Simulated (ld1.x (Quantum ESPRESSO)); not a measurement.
**Pseudopotential generation for samarium: TM, PBE**

Do these settings give a usable potential? It is generated, then checked for transferability, scattering, ghosts and hardness.

The numbers are computed with ld1.x (Quantum ESPRESSO) 7.5 (PBE, scalar-relativistic, spin-unpolarised reference atom).

## Step 1: The atom and the settings

The settings as typed:

```json
{
  "element": "samarium (Sm, Z = 62)",
  "type": "norm-conserving Troullier–Martins (Kleinman–Bylander form)",
  "frozen core": "[Xe]",
  "valence charge": "8",
  "reference configuration": "4f6 5d0 6s1 6p1",
  "partial waves": "6s (bound): rc 3.30 bohr; 6p (bound): rc 3.40 bohr; 5d (bound, empty): rc 3.60 bohr; 4f (bound): rc 0.85 bohr",
  "local potential": "the f channel",
  "core correction": "a·sin(br)/r model core inside 0.80 bohr"
}
```

The outer shells as boxes (Hund's rule for the drawing; the calculation is spin-unpolarised):

```
[Xe] core
4f [↑ ][↑ ][↑ ][↑ ][↑ ][↑ ][  ]
5d [  ][  ][  ][  ][  ]
6s [↑ ]
6p [↑ ][  ][  ]
```

An earlier all-electron run gives the scale for the radii.

All-electron outer shells of the reference configuration (PBE, scalar-relativistic, ld1.x):

| shell | level (eV) | outermost node (bohr) | outermost maximum (bohr) |
| --- | --- | --- | --- |
| 5s | -44.59 | 0.69 | 1.27 |
| 5p | -24.54 | 0.74 | 1.43 |
| 6s | -4.29 | 1.70 | 3.62 |
| 4f | -3.74 | – | 0.61 |
| 5d | -2.64 | 0.84 | 2.14 |
| 6p | -1.78 | 2.04 | 4.88 |

## Step 2: Generating the potential

The input, Sm.in:

```
 &input
   title='Sm', zed=62., rel=1, dft='PBE', iswitch=3,
   config='[Xe] 4f6 5d0 6s1 6p1',
   nld=4, rlderiv=3.90, eminld=-2.0, emaxld=5.0, deld=0.02
 /
 &inputp
   pseudotype=2, tm=.true., lloc=3,
   nlcc=.true., rcore=0.80,
   file_pseudopw='Sm.UPF', file_wfcaegen='ae.wfc', file_wfcncgen='nc.wfc', file_beta='beta', file_chi='chi'
 /
4
6S  1  0   1.00   0.00  3.30  3.30  0.0
6P  2  1   1.00   0.00  3.40  3.40  0.0
5D  3  2   0.00   0.00  3.60  3.60  0.0
4F  4  3   6.00   0.00  0.85  0.85  0.0
 &test
   configts(1)='4f6 5d0 6s1 6p1'
 /
```

Started as:

```console
$ ld1.x < Sm.in > Sm.out
```

Output in Sm.out (without the banner and most projector matrices):

```text
     Program LD1 v.7.5
     --------------------------- All-electron run ----------------------------

     Sm
     scalar relativistic calculation

     atomic number is 62.00
     dft =PBE   lsd =0 sic =0 latt =0  beta=0.20 tr2=1.0E-14
     Exchange-correlation= PBE
                           (   1   4   3   4   0   0   0)
     mesh =1259 r(mesh) =  99.27220 a.u. xmin = -7.00 dx = 0.01250
     1 Ry =  13.60569312 eV, c = 137.03599908

     n l     nl                  e(Ry)          e(Ha)          e(eV)
     1 0     1S 1( 2.00)     -3431.0288     -1715.5144    -46681.5254
     2 0     2S 1( 2.00)      -560.7378      -280.3689     -7629.2263
     2 1     2P 1( 6.00)      -500.1766      -250.0883     -6805.2495
     3 0     3S 1( 2.00)      -122.9265       -61.4633     -1672.5008
     3 1     3P 1( 6.00)      -103.9978       -51.9989     -1414.9616
     4 0     4S 1( 2.00)       -24.5001       -12.2500      -333.3406
     4 1     4P 1( 6.00)       -18.2811        -9.1406      -248.7277
     3 2     3D 1(10.00)       -78.3856       -39.1928     -1066.4902
     5 0     5S 1( 2.00)        -3.2772        -1.6386       -44.5883
     5 1     5P 1( 6.00)        -1.8033        -0.9017       -24.5353
     4 2     4D 1(10.00)        -9.5594        -4.7797      -130.0626
     4 3     4F 1( 6.00)        -0.2750        -0.1375        -3.7414
     5 2     5D 1( 0.00)        -0.1944        -0.0972        -2.6445
     6 0     6S 1( 1.00)        -0.3154        -0.1577        -4.2918
     6 1     6P 1( 1.00)        -0.1311        -0.0656        -1.7843

     final scf error:  4.3E-15 reached in  29 iterations

     Etot =  -20854.253460 Ry,  -10427.126730 Ha, -283736.572888 eV

     Ekin =   22293.592300 Ry,   11146.796150 Ha,  303319.775447 eV
     Encl =  -50763.936631 Ry,  -25381.968315 Ha, -690678.543514 eV
     Eh   =    8086.522589 Ry,    4043.261295 Ha,  110022.744784 eV
     Exc  =    -470.431719 Ry,    -235.215860 Ha,   -6400.549605 eV

     normalization and overlap integrals

     s(1S/1S) =  1.000000  <r> =   0.0227  <r2> =    0.0007  r(max) =   0.0144
     s(2S/2S) =  1.000000  <r> =   0.0970  <r2> =    0.0111  r(max) =   0.0819
     s(2P/2P) =  1.000000  <r> =   0.0855  <r2> =    0.0089  r(max) =   0.0662
     s(3S/3S) =  1.000000  <r> =   0.2549  <r2> =    0.0742  r(max) =   0.2341
     s(3P/3P) =  1.000000  <r> =   0.2533  <r2> =    0.0743  r(max) =   0.2283
     s(4S/4S) =  1.000000  <r> =   0.5791  <r2> =    0.3785  r(max) =   0.5408
     s(4P/4P) =  1.000000  <r> =   0.6132  <r2> =    0.4277  r(max) =   0.5615
     s(3D/3D) =  1.000000  <r> =   0.2310  <r2> =    0.0627  r(max) =   0.1869
     s(5S/5S) =  1.000000  <r> =   1.4095  <r2> =    2.2358  r(max) =   1.2654
     s(5P/5P) =  1.000000  <r> =   1.6573  <r2> =    3.1239  r(max) =   1.4339
     s(4D/4D) =  1.000000  <r> =   0.6707  <r2> =    0.5222  r(max) =   0.5903
     s(4F/4F) =  1.000000  <r> =   1.0120  <r2> =    1.4329  r(max) =   0.6129
     s(5D/5D) =  1.000000  <r> =   3.1262  <r2> =   12.1478  r(max) =   2.1391
     s(6S/6S) =  1.000000  <r> =   4.2338  <r2> =   20.3396  r(max) =   3.6160
     s(6P/6P) =  1.000000  <r> =   5.7922  <r2> =   38.3041  r(max) =   4.8811

     ------------------------ End of All-electron run ------------------------

     --------------------- Generating NC pseudopotential ---------------------

      Generating local pot.: lloc=3, matching radius rcloc =   0.8500

      Computing core charge for nlcc:

       r > 0.81 : true rho core
       r < 0.81 : rho core = a sin(br)/r    a=  45.00  b=   3.16

      Integrated core pseudo-charge :  23.45

      Wfc   6S  rcut= 3.313  Using Troullier-Martins method

      Wfc   6P  rcut= 3.397  Using Troullier-Martins method

      Wfc   5D  rcut= 3.571  Using Troullier-Martins method

     ------------------- End of pseudopotential generation -------------------

     [... the all-electron block is printed once more ...]


     Computing logarithmic derivative in   3.92213
     Computing logarithmic derivative in   3.92213
     Computing the partial wave expansion
     R is outside the sphere for l=    0 j= 0.00
     R is outside the sphere for l=    1 j= 0.00
     R is outside the sphere for l=    2 j= 0.00
       no projector for channel:   3

     ---------------------- Testing the pseudopotential ----------------------

     Sm
     scalar relativistic calculation

     atomic number is 62.00   valence charge is  8.00
     dft =PBE   lsd =0 sic =0 latt =0  beta=0.20 tr2=1.0E-14
     mesh =1259 r(mesh) =  99.27220 xmin = -7.00 dx = 0.01250

     n l     nl             e AE (Ry)        e PS (Ry)    De AE-PS (Ry)
     4 3     4F   1( 6.00)       -0.27499       -0.27467       -0.00032
     3 2     5D   1( 0.00)       -0.19437       -0.19437        0.00000
     1 0     6S   1( 1.00)       -0.31544       -0.31544        0.00000
     2 1     6P   1( 1.00)       -0.13114       -0.13114       -0.00000

     eps = 6.6E-15  iter = 17

     Etot =  -20854.253460 Ry,  -10427.126730 Ha, -283736.572888 eV
     Etotps =   -90.672909 Ry,     -45.336455 Ha,   -1233.667780 eV

     Ekin =     178.858360 Ry,      89.429180 Ha,    2433.491952 eV
     Encl =    -243.823954 Ry,    -121.911977 Ha,   -3317.393889 eV
     Ehrt =      40.071372 Ry,      20.035686 Ha,     545.198792 eV
     Ecxc =     -66.199844 Ry,     -33.099922 Ha,    -900.694758 eV
     (Ecc =     -49.212650 Ry,     -24.606325 Ha,    -669.572220 eV)
     Epseu=       0.421156 Ry,       0.210578 Ha,       5.730124 eV

     ---------------------- End of pseudopotential test ----------------------
```

Run time: 2.8 s. Hardware: 1 thread of Neoverse-V1, shared host. This counts the later configuration tests of the new file too.

Partial waves on a coarse radial grid (AE all-electron, PS pseudo):

```csv
r (bohr),6p AE,6p PS,6s AE,6s PS
0.180,-0.0725,0.0036,-0.1058,0.0100
0.360,0.0646,0.0139,0.1043,0.0206
0.540,0.0980,0.0293,0.1229,0.0324
0.720,0.0010,0.0477,-0.0537,0.0462
0.900,-0.1044,0.0666,-0.2012,0.0628
1.080,-0.1691,0.0838,-0.2547,0.0830
1.260,-0.1888,0.0982,-0.2272,0.1076
1.440,-0.1732,0.1095,-0.1489,0.1376
1.620,-0.1341,0.1187,-0.0459,0.1734
1.800,-0.0812,0.1272,0.0632,0.2151
1.980,-0.0219,0.1370,0.1670,0.2620
2.160,0.0388,0.1499,0.2594,0.3122
2.340,0.0979,0.1675,0.3379,0.3633
2.520,0.1533,0.1910,0.4020,0.4121
2.700,0.2042,0.2206,0.4523,0.4554
2.880,0.2501,0.2551,0.4901,0.4907
3.060,0.2909,0.2917,0.5170,0.5170
3.240,0.3267,0.3267,0.5346,0.5346
3.420,0.3578,0.3578,0.5443,0.5443
3.600,0.3845,0.3845,0.5476,0.5476
3.780,0.4071,0.4071,0.5454,0.5454
3.960,0.4255,0.4255,0.5386,0.5386
4.140,0.4401,0.4401,0.5278,0.5278
4.320,0.4510,0.4510,0.5138,0.5138
4.500,0.4586,0.4586,0.4972,0.4972
4.680,0.4630,0.4630,0.4787,0.4787
```

[end of part 1 of 2]
